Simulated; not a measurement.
# DyC4: what a guessed cell relaxes into, part 2 of 3

Aim: relax a trial structure of DyC4 and see where it ends.

DFT PBE, scalar-relativistic, plane waves, PAW; 4f electrons in the core of a trivalent norm-conserving potential.

**3. Coarse relaxation**

input.yaml reads:

```yaml
crystal:
  lattice:
    - [4.38599693, 0.0, 0.0]
    - [-2.19299846, 3.79838476, 0.0]
    - [0.0, 0.0, 5.21670302]
  atoms:
    - { symbol: Dy, position: [0.0, 0.0, 0.0] }
    - { symbol: C, position: [0.5, 0.0, 0.5] }
    - { symbol: C, position: [0.0, 0.5, 0.5] }
    - { symbol: C, position: [0.5, 0.5, 0.5] }
    - { symbol: C, position: [0.0, 0.0, 0.5] }
basis:
  ecutwfc: 630
kpoints:
  mp_grid: { grid: [6, 6, 4] }
hamiltonian:
  xc: pbe
  pseudopotentials:
    kind: paw
    paw: { Dy: "pseudopotentials/pbe/nc/lanthanide_3plus/Dy.nc.paw" }
scf:
  occupations: { method: gaussian, width: 0.1 }
  lower_state_search: "off"
output:
  forces: true
  stress: true
  eigenvalues: true
relax:
  adjacent_minimum: "off"
  f_tol: 0.04
  max_steps: 70
  cell: { stress_tol: 0.4 }
```

Run with:

```bash
dft run input.yaml --threads 1 --pin off --max-ram 2560MiB --backend cpu --events-out ev --progress --plain --runs-dir out
```

The log of the run:

```text
Warning: RAYON_NUM_THREADS=1 ignored (pool sized by the plan → 1); use --threads N
Dy: read from a norm-conserving record beside PAW files; such a site has no one-centre terms, and under a hybrid no exact exchange with its core (scaled_semilocal), whatever hamiltonian.pseudopotentials.frozen_core_exchange says
Engine: dft, aarch64-unknown-linux-gnu
Pseudopotentials: kind: paw
Pseudopotential: Dy, nc, valence charge 11, recommended cutoff 625.861884 eV (normal), <dir>
Pseudopotential: C, paw, valence charge 4, recommended cutoff 420 eV (normal), C.paw
Functional definition: PBE
  parameter kappa = 0.804
  parameter beta = 0.06672455060314922
  exchange = pbe_x(kappa = kappa, mu = beta*pi^2/3)
  correlation = pbe_c(beta = beta)
Crystal: 5 atoms, lattice volume = 86.909 Å³
Basis set: ecut = 630 eV, 3063 PW (Γ), exchange–correlation on 72×72×90 points (8 copies of the dense FFT grid, shifted against one another)
Bands: 19, of which v1, the nominal top of the filled ones, is band 14 counted from 1 (13 counted from 0)
Symmetry: 24 space group operations
Space group: P6/mmm (ITA 191), of the structure as read, at distance tolerance 4.4e-5 Å
k-points: 21 of 144
Non-local potential: Dy, projectors of the file, l = 0: 2, l = 1: 2, l = 2: 2, l = 3: 1
Non-local potential: C, projectors of the file, l = 0: 2, l = 1: 2, l = 2: 1
PAW form: soft (Blöchl's): semilocal exchange-correlation on the pseudo side does not see the compensation charge
PAW one-centre angular grid: C, 110 points (default); XC on 64 Gauss nodes
Initial density: superposition of atomic densities (chi_scale 0.1, normalization cell, long waves kept (reshape's long-wave potential 0.04 eV rms))
Initial wavefunctions: pseudopotential atomic-orbital guess
Functional: x = pbe(κ = 0.804, μ = 0.2195149727645171), c = pbe(β = 0.06672455060314922)
SCF iter   1: F=—  HF=-2169.638981 eV  |F-HF|=—  |Δ(HF+E_count)|=         —  Δρ=5.56e-2  dr2=5.24e0  ethr=3.10e-3  ⟨swp⟩=6.0  Hψ=1978  notcnv=0
preconditioner: auto → Kerker (q_TF=auto, 2.245 Å⁻¹)  [metal: Δε(μ)=0.019 eV  Ē_g=6.689 eV  σ=0.100 eV  W_gap=0.10  n_scr=20 (ndim 8)  ℏωp=17.4 eV  f_vac=0.000  D(μ)=4.26/eV (n_scr^D=40)]
SCF iter   2: F=—  HF=-2168.846884 eV  |F-HF|=—  |Δ(HF+E_count)|=   7.92e-1  Δρ=1.94e-2  dr2=2.82e-1  ethr=3.10e-3  ⟨swp⟩=3.8  Hψ=1028  notcnv=0  defer=15
SCF iter   3: F=—  HF=-2168.804974 eV  |F-HF|=—  |Δ(HF+E_count)|=   4.19e-2  Δρ=1.08e-2  dr2=1.06e-1  ethr=1.04e-3  ⟨swp⟩=2.9  Hψ=687  notcnv=0  defer=16
SCF iter   4: F=—  HF=-2168.785718 eV  |F-HF|=—  |Δ(HF+E_count)|=   1.93e-2  Δρ=1.70e-3  dr2=6.53e-3  ethr=3.94e-4  ⟨swp⟩=3.2  Hψ=833  notcnv=0  defer=17
SCF iter   5: F=—  HF=-2168.784990 eV  |F-HF|=—  |Δ(HF+E_count)|=   7.28e-4  Δρ=6.33e-4  dr2=6.87e-4  ethr=2.42e-5  ⟨swp⟩=2.5  Hψ=655  notcnv=0  defer=17
SCF iter   6: F=—  HF=-2168.784889 eV  |F-HF|=—  |Δ(HF+E_count)|=   1.02e-4  Δρ=2.94e-4  dr2=1.02e-4  ethr=2.55e-6  ⟨swp⟩=2.8  Hψ=719  notcnv=0  defer=17
SCF iter   7: F=—  HF=-2168.784888 eV  |F-HF|=—  |Δ(HF+E_count)|=   6.71e-7  Δρ=7.82e-5  dr2=7.19e-6  ethr=3.77e-7  ⟨swp⟩=2.7  Hψ=663  notcnv=0  defer=17
SCF iter   8: F=—  HF=-2168.784884 eV  |F-HF|=—  |Δ(HF+E_count)|=   3.68e-6  Δρ=1.58e-5  dr2=3.16e-7  ethr=2.66e-8  ⟨swp⟩=2.7  Hψ=684  notcnv=0  defer=17
SCF iter   9: F=-2168.784884 eV  HF=-2168.784884 eV  |F-HF|=8.79e-9  |Δ(HF+E_count)|=   2.01e-8  Δρ=2.65e-6  dr2=1.49e-8  ethr=3.70e-10  ⟨swp⟩=12.8  Hψ=2453  notcnv=0
SCF 1 converged in 9 iterations: F = -2168.784884 eV  dr2 = 1.49e-8
relax step   1: F+E_penalty+E_count = -2168.78488426 eV  Δ(F+E_penalty+E_count) = +0.000e0 eV  max|allowed force component| = 1.920e-30 eV/Å  Δτ_max = 0.0000 Å  P = -21.310 GPa  Ω = 86.909 Å³  (9 SCF iters, dr2 threshold 1.00e-7 eV, accepted)
Crystal: 5 atoms, lattice volume = 77.653 Å³
Basis set: ecut = 630 eV, 2763 PW (Γ), exchange–correlation on 72×72×90 points (8 copies of the dense FFT grid, shifted against one another)
Initial density: handed on by an earlier stage of this run
Initial wavefunctions: those handed on with the density
iter 1 solved again at ethr=4.35e-4 eV; its pass at ethr=3.10e-3 eV (dr2=1.17e-1 eV) is discarded
SCF iter   1: F=—  HF=-2170.000700 eV  |F-HF|=—  |Δ(HF+E_count)|=         —  Δρ=9.02e-3  dr2=1.21e-1  ethr=4.35e-4  ⟨swp⟩=1.9  Hψ=3145  notcnv=0
preconditioner: auto → Resta (q_TF=auto, 2.288 Å⁻¹)  ε∞=7.2  [insulator: Δε(μ)=0.114 eV  Ē_g=7.391 eV  σ=0.100 eV  W_gap=0.56  n_scr=20 (ndim 8)  ℏωp=18.4 eV  f_vac=0.000  D(μ)=1.77/eV (n_scr^D=8)  ε∞_Penn≈7.2]
SCF iter   2: F=—  HF=-2169.979862 eV  |F-HF|=—  |Δ(HF+E_count)|=   2.08e-2  Δρ=4.29e-3  dr2=2.63e-2  ethr=4.35e-4  ⟨swp⟩=1.8  Hψ=450  notcnv=0
preconditioner: auto → Kerker (q_TF=auto, 2.288 Å⁻¹)  [metal: Δε(μ)=0.086 eV  Ē_g=7.405 eV  σ=0.100 eV  W_gap=0.45  n_scr=20 (ndim 8)  ℏωp=18.4 eV  f_vac=0.000  D(μ)=1.77/eV (n_scr^D=8)]
SCF iter   3: F=—  HF=-2169.974713 eV  |F-HF|=—  |Δ(HF+E_count)|=   5.15e-3  Δρ=1.05e-3  dr2=1.25e-3  ethr=9.74e-5  ⟨swp⟩=2.3  Hψ=637  notcnv=0
SCF iter   4: F=—  HF=-2169.974611 eV  |F-HF|=—  |Δ(HF+E_count)|=   1.02e-4  Δρ=4.36e-4  dr2=2.84e-4  ethr=4.65e-6  ⟨swp⟩=3.0  Hψ=788  notcnv=0
SCF iter   5: F=—  HF=-2169.974560 eV  |F-HF|=—  |Δ(HF+E_count)|=   5.15e-5  Δρ=9.23e-5  dr2=1.33e-5  ethr=1.05e-6  ⟨swp⟩=2.6  Hψ=595  notcnv=0
SCF iter   6: F=—  HF=-2169.974560 eV  |F-HF|=—  |Δ(HF+E_count)|=   6.68e-8  Δρ=3.74e-5  dr2=1.75e-6  ethr=4.91e-8  ⟨swp⟩=2.4  Hψ=702  notcnv=0
SCF iter   7: F=-2169.974560 eV  HF=-2169.974560 eV  |F-HF|=1.76e-9  |Δ(HF+E_count)|=   1.63e-7  Δρ=4.12e-6  dr2=1.31e-8  ethr=1.85e-9  ⟨swp⟩=9.6  Hψ=2214  notcnv=0
SCF 2 converged in 7 iterations: F = -2169.974560 eV  dr2 = 1.31e-8
relax step   2: F+E_penalty+E_count = -2169.97455972 eV  Δ(F+E_penalty+E_count) = -1.190e0 eV  max|allowed force component| = 2.419e-30 eV/Å  Δτ_max = 0.0000 Å  P = -18.578 GPa  Ω = 77.653 Å³  energy of the carried Pulay correction = +2.457e-3 eV  (7 SCF iters, dr2 threshold 5.00e-7 eV, accepted)
Crystal: 5 atoms, lattice volume = 67.481 Å³
Basis set: ecut = 630 eV, 2437 PW (Γ), exchange–correlation on 72×72×90 points (8 copies of the dense FFT grid, shifted against one another)
iter 1 solved again at ethr=5.99e-4 eV; its pass at ethr=3.10e-3 eV (dr2=1.62e-1 eV) is discarded
SCF iter   1: F=—  HF=-2170.998865 eV  |F-HF|=—  |Δ(HF+E_count)|=         —  Δρ=1.15e-2  dr2=1.62e-1  ethr=5.99e-4  ⟨swp⟩=1.7  Hψ=3199  notcnv=0
preconditioner: auto → Kerker (q_TF=auto, 2.342 Å⁻¹)  [metal: Δε(μ)=0.010 eV  Ē_g=8.117 eV  σ=0.100 eV  W_gap=0.06  n_scr=20 (ndim 8)  ℏωp=19.7 eV  f_vac=0.000  D(μ)=3.95/eV (n_scr^D=40)]
SCF iter   2: F=—  HF=-2170.972748 eV  |F-HF|=—  |Δ(HF+E_count)|=   2.61e-2  Δρ=6.38e-3  dr2=4.99e-2  ethr=5.99e-4  ⟨swp⟩=1.3  Hψ=424  notcnv=0
SCF iter   3: F=—  HF=-2170.964059 eV  |F-HF|=—  |Δ(HF+E_count)|=   8.69e-3  Δρ=1.91e-3  dr2=3.40e-3  ethr=1.85e-4  ⟨swp⟩=2.5  Hψ=691  notcnv=0
SCF iter   4: F=—  HF=-2170.963773 eV  |F-HF|=—  |Δ(HF+E_count)|=   2.86e-4  Δρ=8.91e-4  dr2=9.94e-4  ethr=1.26e-5  ⟨swp⟩=2.7  Hψ=775  notcnv=0
SCF iter   5: F=—  HF=-2170.963616 eV  |F-HF|=—  |Δ(HF+E_count)|=   1.57e-4  Δρ=3.78e-4  dr2=1.78e-4  ethr=3.68e-6  ⟨swp⟩=1.9  Hψ=523  notcnv=0
SCF iter   6: F=—  HF=-2170.963593 eV  |F-HF|=—  |Δ(HF+E_count)|=   2.37e-5  Δρ=4.46e-5  dr2=2.61e-6  ethr=6.61e-7  ⟨swp⟩=2.6  Hψ=731  notcnv=0
SCF iter   7: F=-2170.963592 eV  HF=-2170.963592 eV  |F-HF|=2.68e-8  |Δ(HF+E_count)|=   2.71e-7  Δρ=1.09e-5  dr2=1.19e-7  ethr=1.85e-9  ⟨swp⟩=9.9  Hψ=2369  notcnv=0
SCF 3 converged in 7 iterations: F = -2170.963592 eV  dr2 = 1.19e-7
relax step   3: F+E_penalty+E_count = -2170.96359224 eV  Δ(F+E_penalty+E_count) = -9.890e-1 eV  max|allowed force component| = 5.453e-30 eV/Å  Δτ_max = 0.0000 Å  P = -11.593 GPa  Ω = 67.481 Å³  energy of the carried Pulay correction = +5.467e-3 eV  (7 SCF iters, dr2 threshold 5.00e-7 eV, accepted)
Crystal: 5 atoms, lattice volume = 57.654 Å³
Basis set: ecut = 630 eV, 2053 PW (Γ), exchange–correlation on 72×72×90 points (8 copies of the dense FFT grid, shifted against one another)
iter 1 solved again at ethr=5.54e-4 eV; its pass at ethr=3.10e-3 eV (dr2=1.50e-1 eV) is discarded
SCF iter   1: F=—  HF=-2171.352206 eV  |F-HF|=—  |Δ(HF+E_count)|=         —  Δρ=1.17e-2  dr2=1.50e-1  ethr=5.54e-4  ⟨swp⟩=1.8  Hψ=3205  notcnv=0
preconditioner: auto → Kerker (q_TF=auto, 2.404 Å⁻¹)  [metal: Δε(μ)=0.034 eV  Ē_g=13.115 eV  σ=0.100 eV  W_gap=0.19  n_scr=20 (ndim 8)  ℏωp=24.5 eV  f_vac=0.000  D(μ)=3.11/eV (n_scr^D=22)]
SCF iter   2: F=—  HF=-2171.327361 eV  |F-HF|=—  |Δ(HF+E_count)|=   2.48e-2  Δρ=5.76e-3  dr2=2.06e-2  ethr=5.54e-4  ⟨swp⟩=2.5  Hψ=566  notcnv=0
SCF iter   3: F=—  HF=-2171.324328 eV  |F-HF|=—  |Δ(HF+E_count)|=   3.03e-3  Δρ=3.26e-3  dr2=6.18e-3  ethr=7.63e-5  ⟨swp⟩=2.2  Hψ=573  notcnv=0
SCF iter   4: F=—  HF=-2171.323128 eV  |F-HF|=—  |Δ(HF+E_count)|=   1.20e-3  Δρ=6.45e-4  dr2=3.82e-4  ethr=2.29e-5  ⟨swp⟩=2.6  Hψ=736  notcnv=0
SCF iter   5: F=—  HF=-2171.323115 eV  |F-HF|=—  |Δ(HF+E_count)|=   1.39e-5  Δρ=2.18e-4  dr2=4.95e-5  ethr=1.41e-6  ⟨swp⟩=2.3  Hψ=706  notcnv=0
SCF iter   6: F=-2171.323112 eV  HF=-2171.323112 eV  |F-HF|=2.09e-8  |Δ(HF+E_count)|=   2.69e-6  Δρ=2.51e-5  dr2=3.96e-7  ethr=1.85e-9  ⟨swp⟩=9.1  Hψ=2950  notcnv=0
SCF 4 converged in 6 iterations: F = -2171.323112 eV  dr2 = 3.96e-7
relax step   4: F+E_penalty+E_count = -2171.32311186 eV  Δ(F+E_penalty+E_count) = -3.595e-1 eV  max|allowed force component| = 3.852e-30 eV/Å  Δτ_max = 0.0000 Å  P = +1.104 GPa  Ω = 57.654 Å³  energy of the carried Pulay correction = +8.753e-3 eV  (6 SCF iters, dr2 threshold 5.00e-7 eV, accepted)
Crystal: 5 atoms, lattice volume = 58.142 Å³
Basis set: ecut = 630 eV, 2065 PW (Γ), exchange–correlation on 72×72×90 points (8 copies of the dense FFT grid, shifted against one another)
iter 1 solved again at ethr=4.23e-5 eV; its pass at ethr=3.10e-3 eV (dr2=1.14e-2 eV) is discarded
SCF iter   1: F=—  HF=-2171.326708 eV  |F-HF|=—  |Δ(HF+E_count)|=         —  Δρ=2.64e-3  dr2=1.10e-2  ethr=4.23e-5  ⟨swp⟩=2.0  Hψ=2636  notcnv=0
preconditioner: auto → Kerker (q_TF=auto, 2.401 Å⁻¹)  [metal: Δε(μ)=0.037 eV  Ē_g=13.034 eV  σ=0.100 eV  W_gap=0.20  n_scr=20 (ndim 8)  ℏωp=24.3 eV  f_vac=0.000  D(μ)=3.48/eV (n_scr^D=28)]
SCF iter   2: F=—  HF=-2171.325394 eV  |F-HF|=—  |Δ(HF+E_count)|=   1.31e-3  Δρ=1.33e-3  dr2=2.81e-3  ethr=4.09e-5  ⟨swp⟩=1.2  Hψ=403  notcnv=0
SCF iter   3: F=—  HF=-2171.325065 eV  |F-HF|=—  |Δ(HF+E_count)|=   3.29e-4  Δρ=4.13e-4  dr2=1.08e-4  ethr=1.04e-5  ⟨swp⟩=2.2  Hψ=560  notcnv=0
SCF iter   4: F=—  HF=-2171.325076 eV  |F-HF|=—  |Δ(HF+E_count)|=   1.10e-5  Δρ=2.30e-4  dr2=7.63e-5  ethr=3.99e-7  ⟨swp⟩=3.0  Hψ=744  notcnv=0
SCF iter   5: F=—  HF=-2171.325067 eV  |F-HF|=—  |Δ(HF+E_count)|=   8.21e-6  Δρ=7.25e-5  dr2=8.54e-6  ethr=2.82e-7  ⟨swp⟩=1.4  Hψ=422  notcnv=0
SCF iter   6: F=-2171.325067 eV  HF=-2171.325067 eV  |F-HF|=1.61e-8  |Δ(HF+E_count)|=   7.88e-7  Δρ=1.08e-5  dr2=1.16e-7  ethr=1.85e-9  ⟨swp⟩=7.4  Hψ=2577  notcnv=0
SCF 5 converged in 6 iterations: F = -2171.325067 eV  dr2 = 1.16e-7
relax step   5: F+E_penalty+E_count = -2171.32506650 eV  Δ(F+E_penalty+E_count) = -1.955e-3 eV  max|allowed force component| = 6.469e-30 eV/Å  Δτ_max = 0.0000 Å  P = +0.207 GPa  Ω = 58.142 Å³  energy of the carried Pulay correction = +8.567e-3 eV  (6 SCF iters, dr2 threshold 5.00e-7 eV, accepted)
Crystal: 5 atoms, lattice volume = 58.300 Å³
iter 1 solved again at ethr=1.08e-5 eV; its pass at ethr=3.10e-3 eV (dr2=2.93e-3 eV) is discarded
SCF iter   1: F=—  HF=-2171.326029 eV  |F-HF|=—  |Δ(HF+E_count)|=         —  Δρ=1.23e-3  dr2=3.04e-3  ethr=1.08e-5  ⟨swp⟩=2.0  Hψ=2504  notcnv=0
preconditioner: auto → Kerker (q_TF=auto, 2.400 Å⁻¹)  [metal: Δε(μ)=0.022 eV  Ē_g=13.042 eV  σ=0.100 eV  W_gap=0.13  n_scr=20 (ndim 8)  ℏωp=24.3 eV  f_vac=0.000  D(μ)=3.40/eV (n_scr^D=22)]
SCF iter   2: F=—  HF=-2171.325660 eV  |F-HF|=—  |Δ(HF+E_count)|=   3.69e-4  Δρ=5.51e-4  dr2=6.35e-4  ethr=1.08e-5  ⟨swp⟩=1.2  Hψ=403  notcnv=0
SCF iter   3: F=—  HF=-2171.325564 eV  |F-HF|=—  |Δ(HF+E_count)|=   9.52e-5  Δρ=1.46e-4  dr2=1.23e-5  ethr=2.35e-6  ⟨swp⟩=2.0  Hψ=554  notcnv=0
SCF iter   4: F=—  HF=-2171.325567 eV  |F-HF|=—  |Δ(HF+E_count)|=   2.84e-6  Δρ=5.97e-5  dr2=3.74e-6  ethr=4.56e-8  ⟨swp⟩=3.1  Hψ=844  notcnv=0
iter 5 did not close the SCF: its close was put off for the readings that it lacked (scf_convergence_deferred on its scf_iter line)
SCF iter   5: F=-2171.325567 eV  HF=-2171.325567 eV  |F-HF|=3.64e-9  |Δ(HF+E_count)|=   4.56e-7  Δρ=1.01e-5  dr2=7.12e-8  ethr=1.39e-8  ⟨swp⟩=2.3  Hψ=593  notcnv=0
SCF iter   6: F=-2171.325567 eV  HF=-2171.325567 eV  |F-HF|=3.45e-10  |Δ(HF+E_count)|=   1.09e-8  Δρ=2.53e-6  dr2=2.60e-9  ethr=2.64e-10  ⟨swp⟩=4.5  Hψ=2236  notcnv=0
SCF 6 converged in 6 iterations: F = -2171.325567 eV  dr2 = 2.60e-9
relax step   6: F+E_penalty+E_count = -2171.32556681 eV  Δ(F+E_penalty+E_count) = -5.003e-4 eV  max|allowed force component| = 2.314e-30 eV/Å  Δτ_max = 0.0000 Å  P = +0.065 GPa  Ω = 58.300 Å³  energy of the carried Pulay correction = +8.517e-3 eV  (6 SCF iters, dr2 threshold 4.65e-7 eV, accepted)
Basis set: ecut = 630 eV, 2065 PW (Γ), exchange–correlation on 64×64×80 points (8 copies of the dense FFT grid, shifted against one another)
Initial wavefunctions: pseudopotential atomic-orbital guess (no wavefunctions were taken with the density)
iter 1 solved again at ethr=2.26e-7 eV; its pass at ethr=3.10e-3 eV (dr2=6.10e-5 eV) is discarded
SCF iter   1: F=—  HF=-2171.323588 eV  |F-HF|=—  |Δ(HF+E_count)|=         —  Δρ=1.71e-4  dr2=1.21e-6  ethr=2.26e-7  ⟨swp⟩=5.3  Hψ=3536  notcnv=0
preconditioner: auto → Kerker (q_TF=auto, 2.400 Å⁻¹)  [metal: Δε(μ)=0.035 eV  Ē_g=13.039 eV  σ=0.100 eV  W_gap=0.19  n_scr=20 (ndim 8)  ℏωp=24.3 eV  f_vac=0.000  D(μ)=3.37/eV (n_scr^D=22)]
SCF iter   2: F=—  HF=-2171.323632 eV  |F-HF|=—  |Δ(HF+E_count)|=   4.41e-5  Δρ=8.91e-5  dr2=3.16e-7  ethr=4.47e-9  ⟨swp⟩=3.0  Hψ=769  notcnv=0
iter 3 did not close the SCF: its close was put off for the readings that it lacked (scf_convergence_deferred on its scf_iter line)
SCF iter   3: F=-2171.323635 eV  HF=-2171.323635 eV  |F-HF|=1.74e-9  |Δ(HF+E_count)|=   2.40e-6  Δρ=2.35e-6  dr2=4.31e-10  ethr=1.17e-9  ⟨swp⟩=2.8  Hψ=826  notcnv=0
iter 4 did not close the SCF: its close was put off for the readings that it lacked (scf_convergence_deferred on its scf_iter line)
SCF iter   4: F=-2171.323635 eV  HF=-2171.323635 eV  |F-HF|=3.23e-11  |Δ(HF+E_count)|=  6.55e-10  Δρ=4.18e-7  dr2=4.63e-11  ethr=1.60e-12  ⟨swp⟩=3.5  Hψ=931  notcnv=0
iter 5 did not close the SCF: its close was put off for the readings that it lacked (scf_convergence_deferred on its scf_iter line)
SCF iter   5: F=-2171.323635 eV  HF=-2171.323635 eV  |F-HF|=1.36e-12  |Δ(HF+E_count)|=  3.87e-11  Δρ=6.93e-8  dr2=4.93e-12  ethr=1.00e-12  ⟨swp⟩=1.7  Hψ=464  notcnv=0
iter 6 did not close the SCF: its close was put off for the readings that it lacked (scf_convergence_deferred on its scf_iter line)
SCF iter   6: F=-2171.323635 eV  HF=-2171.323635 eV  |F-HF|=4.55e-13  |Δ(HF+E_count)|=  1.82e-12  Δρ=2.33e-8  dr2=4.84e-13  ethr=1.00e-12  ⟨swp⟩=1.4  Hψ=421  notcnv=0
SCF iter   7: F=-2171.323635 eV  HF=-2171.323635 eV  |F-HF|=0.00e0  |Δ(HF+E_count)|=  1.82e-12  Δρ=6.85e-9  dr2=2.97e-14  ethr=1.00e-12  ⟨swp⟩=3.7  Hψ=1559  notcnv=0
SCF 7 converged in 7 iterations: F = -2171.323635 eV  dr2 = 2.97e-14
relax step   7: F+E_penalty+E_count = -2171.32363458 eV  Δ(F+E_penalty+E_count) = +1.932e-3 eV  max|allowed force component| = 1.648e-30 eV/Å  Δτ_max = 0.0000 Å  P = +0.017 GPa  Ω = 58.300 Å³  stress off target by 9.32e-2 GPa  SCF on the basis re-selected at this cell (its energy is not comparable with the rows above)  (7 SCF iters)
basis re-selected at this cell: Δ(F+E_penalty+E_count) = +1.932e-3 eV, ΔP = -0.049 GPa vs the last step (what re-selecting the basis moved, of the pressure what is left beyond the Pulay correction that the steps carried, after the strain that the cell walked since its last selection, with what the two solves' SCF thresholds leave and, on support functions, any second-order correction that the steps lacked; it is no measure of the basis error at this ecutwfc). The dense FFT grid was sized anew with the basis: this SCF ran on 32×32×40 points, the steps before it on 36×36×45, so part of this shift can come from that change (see relax.cell in the input reference). This SCF's stress stands 9.32e-2 GPa from its target on what of the cell is left free (relax.cell.stress_tol is 4.00e-1 GPa) and its largest allowed force component is 1.65e-30 eV/Å (relax.f_tol is 4.00e-2 eV/Å): within both
SCF converged after 7 iterations
Free energy (F): -2171.323635 eV
Harris-Foulkes:  -2171.323635 eV  (|F-HF|=0.00e0)
Internal energy: -2171.306763 eV  (E = F + TS)
E sigma→0 (E₀):  -2171.315199 eV
Entropy (-TS):   -0.016872 eV (-3.374 meV/atom)
Fermi energy:    10.964620 eV
--- Per-component energies (eV) ---
  E_band       = -70.074817
  E_kinetic    = 616.028196
  E_local      = -873.588330  (includes V_loc(G=0)·N_el)
  E_nonlocal   = 135.852990
  E_hartree    = 252.201609
  E_xc         = -485.933198
  E_vxc        = -433.817820  (∫ρ·V_xc dr)
  E_paw        = -390.864074  (= ΣΔE_a)
  E_vpaw       = -18.953074  (= ΣTr[D̂ρ^β])
  E_aug_tail   = 0.000002  (compensation charges beyond the density's cutoff)
  E_ewald      = -1425.003957
  E_smearing   = -0.016872  (= −TS)
  E_closure    = -0.000000  (closes the sum)
  Σ components = -2171.323635   (vs F -2171.323635, Δ=0.00e0)
--- Forces (eV/Å), atoms counted from 1 ---
  atom   1  Dy     0.00000000     0.00000000     0.00000000
  atom   2  C     -0.00000000    -0.00000000     0.00000000
  atom   3  C     -0.00000000     0.00000000     0.00000000
  atom   4  C      0.00000000     0.00000000     0.00000000
  atom   5  C      0.00000000    -0.00000000     0.00000000
  max |Σ_I F_I| component: 2.37e-30 eV/Å
--- Stress (GPa, compression-positive) ---
        0.071553      -0.000000       0.000000
        0.000000       0.071553       0.000000
        0.000000       0.000000      -0.093227
  P = ⅓ Tr σ = 0.0166 GPa (0.166 kbar)
--- Band table (eV; the first three rows and the last of 21) ---
  k-point 0: bands = ["-36.6586", "-12.5739", "-12.4573", "-12.4573", "-6.8919", "2.6952", "2.6952", "2.8580", "3.9351", "4.6933", "4.6933", "5.0289", "9.3896", "12.1635", "12.1635", "12.4760", "13.4987", "13.4987", "13.7879"]
  k-point 1: bands = ["-36.6582", "-12.7016", "-12.4519", "-12.4519", "-6.5164", "2.5526", "2.5526", "2.8697", "3.8206", "4.5376", "4.7680", "4.7680", "9.4534", "11.1694", "11.1694", "12.1788", "14.6586", "14.6586", "14.6923"]
  k-point 2: bands = ["-36.6578", "-12.8196", "-12.4464", "-12.4464", "-6.1252", "2.4176", "2.4176", "2.8816", "3.1079", "4.8477", "4.8477", "5.0607", "8.2240", "10.5937", "10.5937", "13.6360", "15.4878", "15.4878", "15.8094"]
  k-point 20: bands = ["-36.6446", "-12.6881", "-12.6104", "-12.6104", "-3.2547", "-3.2547", "-2.6030", "6.1582", "6.4760", "6.4760", "7.2898", "7.2898", "7.9967", "12.0351", "13.9507", "13.9507", "14.5650", "14.5650", "15.1511"]
--- Relaxed structure (6 steps of the walk, 6 accepted, 1 SCFs on fresh bases) ---
  F+E_penalty+E_count = -2171.32363458 eV   max|allowed force component| = 1.648e-30 eV/Å   (the final SCF, on the basis selected at the relaxed cell)
  cell:  # Å, volume = 58.3003 Å³
    - [3.8634708445249393, -2.5428380258756047e-9, 0.0]
    - [-1.9317354200603076, 3.3458638994105354, 0.0]
    - [0.0, 0.0, 4.510084757946895]
  atoms:
    - { symbol: Dy, position: [2.734960927852031e-35, 3.8873004810554383e-35, 0.0] }
    - { symbol: C, position: [0.49999999999999994, -5.169878828456423e-26, 0.49999999999999994] }
    - { symbol: C, position: [0.0, 0.49999999999999994, 0.49999999999999994] }
    - { symbol: C, position: [0.5, 0.5, 0.49999999999999994] }
    - { symbol: C, position: [-9.750117245530026e-36, -1.3172455699882779e-34, 0.49999999999999994] }
```

Wall time 31 s (1 thread of Arm Neoverse V1, shared host); peak memory 0.36 GiB.

Relaxation path:

```
step  E - E(step 1) (eV/cell)  largest force component (eV/Å)  pressure (GPa)  volume (Å³)
   1                   0.0000                          0.0000          -21.31        86.91
   2                  -1.1897                          0.0000          -18.58        77.65
   3                  -2.1787                          0.0000          -11.59        67.48
   4                  -2.5382                          0.0000            1.10        57.65
   5                  -2.5402                          0.0000            0.21        58.14
   6                  -2.5407                          0.0000            0.07        58.30
   7                  -2.5388                          0.0000            0.02        58.30
```

Step 1 is the start. Step 7 repeats the geometry before it on a plane-wave basis chosen anew for that cell, so its energy need not be comparable with the rows above.

|  | before | after | change |
| --- | --- | --- | --- |
| a (Å) | 4.386 | 3.863 | -11.9 % |
| b (Å) | 4.386 | 3.863 | -11.9 % |
| c (Å) | 5.217 | 4.510 | -13.5 % |
| volume (Å³/atom) | 17.38 | 11.66 | -32.9 % |
| shortest distance (Å) | 2.193 | 1.932 | -11.9 % |
| space group (0.01 Å) | P6/mmm | P6/mmm | same |

The run keeps the 24 symmetry operations of the start, so it could not have lowered the symmetry.

(Part 2 of 3 ends here.)
